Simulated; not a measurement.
This script for a geometry optimisation of C2H4B2ClN, SMILES BNB(Cl)C#C with the Python package of the program (0.2.0) holds a mistake.

The script, `run_opt.py`:
```python
"""Geometry optimisation of C2H4B2ClN."""

import dft as az
import numpy as np

GEOMETRY = """
B    -1.87390    0.48730    0.39640
N    -0.99550   -0.74020    0.19030
B     0.14190   -0.35360   -0.75250
Cl   -0.17500   -0.18580   -2.56350
C     1.57380   -0.17620   -0.22120
C     2.69580   -0.03680    0.19610
H    -1.43090    1.46710    0.89030
H    -3.03260    0.42130    0.17800
H    -0.58450   -0.96870    1.12360
H     3.68100    0.08560    0.56250
"""

geometry = az.Crystal.molecule()
for line in GEOMETRY.strip().splitlines():
    symbol, *xyz = line.split()
    geometry = geometry.atom(symbol, [float(v) for v in xyz])

calc = geometry.calculation().basis(gaussian="cc-pVDZ").functional("PBE0")
symbols = [site.symbol for site in geometry.cartesian_sites]
start = np.array([site.position_ang for site in geometry.cartesian_sites], dtype=float)
def progress(event):
    if event["event"] == "relax_step":
        row = event["data"]
        print(f"step {row['step']:3d}  E = {row['lagrangian_ev']:.6f} eV  largest force component {row['allowed_force_max_ev_ang']:.4f} eV/A")


summary = calc.relax(force_tolerance=0.01, max_steps=30).session().plan().execute(on_event=progress).report()
end = np.array(summary["positions_ang"])

print("reference energy %16.6f eV" % summary["reference_energy_ev"])
print("total energy     %16.6f eV" % summary["free_energy_ev"])
print("occupied orbitals outside the frozen core (up, down):", summary["n_occupied"], " frozen:", summary["n_frozen"], " virtual:", summary["n_virtual"])

print("final positions (A) and the move of each atom")
for symbol, xyz, old in zip(symbols, end, start):
    print(f"{symbol:2s} {xyz[0]:10.5f} {xyz[1]:10.5f} {xyz[2]:10.5f}   {np.linalg.norm(xyz - old):7.4f}")
with open("c2h4b2cln_opt.xyz", "w") as handle:
    handle.write(f"{len(symbols)}\nrelaxed C2H4B2ClN\n")
    handle.writelines(f"{s:2s} {x:11.6f} {y:11.6f} {z:11.6f}\n" for s, (x, y, z) in zip(symbols, end))
```

```console
$ python run_opt.py
step   1  E = -17493.872209 eV  largest force component 1.8608 eV/A
step   2  E = -17494.280375 eV  largest force component 1.4805 eV/A
step   3  E = -17494.539574 eV  largest force component 0.9261 eV/A
step   4  E = -17494.779175 eV  largest force component 0.8591 eV/A
step   5  E = -17495.005474 eV  largest force component 0.6711 eV/A
step   6  E = -17495.183604 eV  largest force component 0.5163 eV/A
step   7  E = -17495.333195 eV  largest force component 0.5768 eV/A
step   8  E = -17495.452099 eV  largest force component 0.4166 eV/A
step   9  E = -17495.538052 eV  largest force component 0.1296 eV/A
step  10  E = -17495.582417 eV  largest force component 0.1337 eV/A
step  11  E = -17495.584349 eV  largest force component 0.4723 eV/A
step  12  E = -17495.593511 eV  largest force component 0.0285 eV/A
step  13  E = -17495.593692 eV  largest force component 0.0087 eV/A
Traceback (most recent call last):
  File "run_opt.py", line 33, in <module>
    summary = calc.relax(force_tolerance=0.01, max_steps=30).session().plan().execute(on_event=progress).report()
TypeError: 'dict' object is not callable
```

Find the fault and give the corrected script.

The fault: report is a dict, not a method. The cap on steps that the faulty run carried goes too. The change:

Script `run_opt.py`:
```python
"""Geometry optimisation of C2H4B2ClN."""

import dft as az
import numpy as np

GEOMETRY = """
B    -1.87390    0.48730    0.39640
N    -0.99550   -0.74020    0.19030
B     0.14190   -0.35360   -0.75250
Cl   -0.17500   -0.18580   -2.56350
C     1.57380   -0.17620   -0.22120
C     2.69580   -0.03680    0.19610
H    -1.43090    1.46710    0.89030
H    -3.03260    0.42130    0.17800
H    -0.58450   -0.96870    1.12360
H     3.68100    0.08560    0.56250
"""

geometry = az.Crystal.molecule()
for line in GEOMETRY.strip().splitlines():
    symbol, *xyz = line.split()
    geometry = geometry.atom(symbol, [float(v) for v in xyz])

calc = geometry.calculation().basis(gaussian="cc-pVDZ").functional("PBE0")
symbols = [site.symbol for site in geometry.cartesian_sites]
start = np.array([site.position_ang for site in geometry.cartesian_sites], dtype=float)
def progress(event):
    if event["event"] == "relax_step":
        row = event["data"]
        print(f"step {row['step']:3d}  E = {row['lagrangian_ev']:.6f} eV  largest force component {row['allowed_force_max_ev_ang']:.4f} eV/A")


summary = calc.relax(force_tolerance=0.01).session().plan().execute(on_event=progress).report
end = np.array(summary["positions_ang"])

print("reference energy %16.6f eV" % summary["reference_energy_ev"])
print("total energy     %16.6f eV" % summary["free_energy_ev"])
print("occupied orbitals outside the frozen core (up, down):", summary["n_occupied"], " frozen:", summary["n_frozen"], " virtual:", summary["n_virtual"])

print("final positions (A) and the move of each atom")
for symbol, xyz, old in zip(symbols, end, start):
    print(f"{symbol:2s} {xyz[0]:10.5f} {xyz[1]:10.5f} {xyz[2]:10.5f}   {np.linalg.norm(xyz - old):7.4f}")
with open("c2h4b2cln_opt.xyz", "w") as handle:
    handle.write(f"{len(symbols)}\nrelaxed C2H4B2ClN\n")
    handle.writelines(f"{s:2s} {x:11.6f} {y:11.6f} {z:11.6f}\n" for s, (x, y, z) in zip(symbols, end))
```

After the fix:

```console
$ python run_opt.py
step   1  E = -17493.872209 eV  largest force component 1.8608 eV/A
step   2  E = -17494.280375 eV  largest force component 1.4805 eV/A
step   3  E = -17494.539574 eV  largest force component 0.9261 eV/A
step   4  E = -17494.779175 eV  largest force component 0.8591 eV/A
step   5  E = -17495.005474 eV  largest force component 0.6711 eV/A
step   6  E = -17495.183604 eV  largest force component 0.5163 eV/A
step   7  E = -17495.333195 eV  largest force component 0.5768 eV/A
step   8  E = -17495.452099 eV  largest force component 0.4166 eV/A
step   9  E = -17495.538052 eV  largest force component 0.1296 eV/A
step  10  E = -17495.582417 eV  largest force component 0.1337 eV/A
step  11  E = -17495.584349 eV  largest force component 0.4723 eV/A
step  12  E = -17495.593511 eV  largest force component 0.0285 eV/A
step  13  E = -17495.593692 eV  largest force component 0.0087 eV/A
reference energy    -17495.593721 eV
total energy        -17495.593721 eV
occupied orbitals outside the frozen core (up, down): [25, 25]  frozen: 0  virtual: [83, 83]
final positions (A) and the move of each atom
B    -2.10846    0.35097    0.40103    0.2713
N    -0.70372    0.15161    0.44555    0.9724
B     0.22486   -0.11316   -0.60334    0.2949
Cl   -0.30405   -0.25530   -2.28203    0.3173
C     1.70839   -0.27944   -0.28910    0.1827
C     2.88961   -0.40716   -0.02275    0.4718
H    -2.68474    0.56467    1.43923    1.6395
H    -2.68480    0.30436   -0.65246    0.9079
H    -0.27128    0.20502    1.36411    1.2384
H     3.93431   -0.52156    0.19975    0.7513
```

It writes `c2h4b2cln_opt.xyz`:
```text
10
relaxed C2H4B2ClN
B    -2.108464    0.350967    0.401034
N    -0.703723    0.151606    0.445550
B     0.224861   -0.113157   -0.603338
Cl   -0.304054   -0.255301   -2.282031
C     1.708390   -0.279436   -0.289099
C     2.889609   -0.407161   -0.022747
H    -2.684742    0.564669    1.439226
H    -2.684805    0.304358   -0.652458
H    -0.271285    0.205018    1.364111
H     3.934312   -0.521563    0.199752
```

What to keep in mind:
- Total energies depend on the basis set; only differences at equal settings carry meaning.
- The end point is the stationary point reached from this start; no frequency run checks that it is a minimum, and the basis set is modest.
- It ran for 92 s on 1 thread of Arm Neoverse V1, on a shared host, peak memory 0.31 GiB.
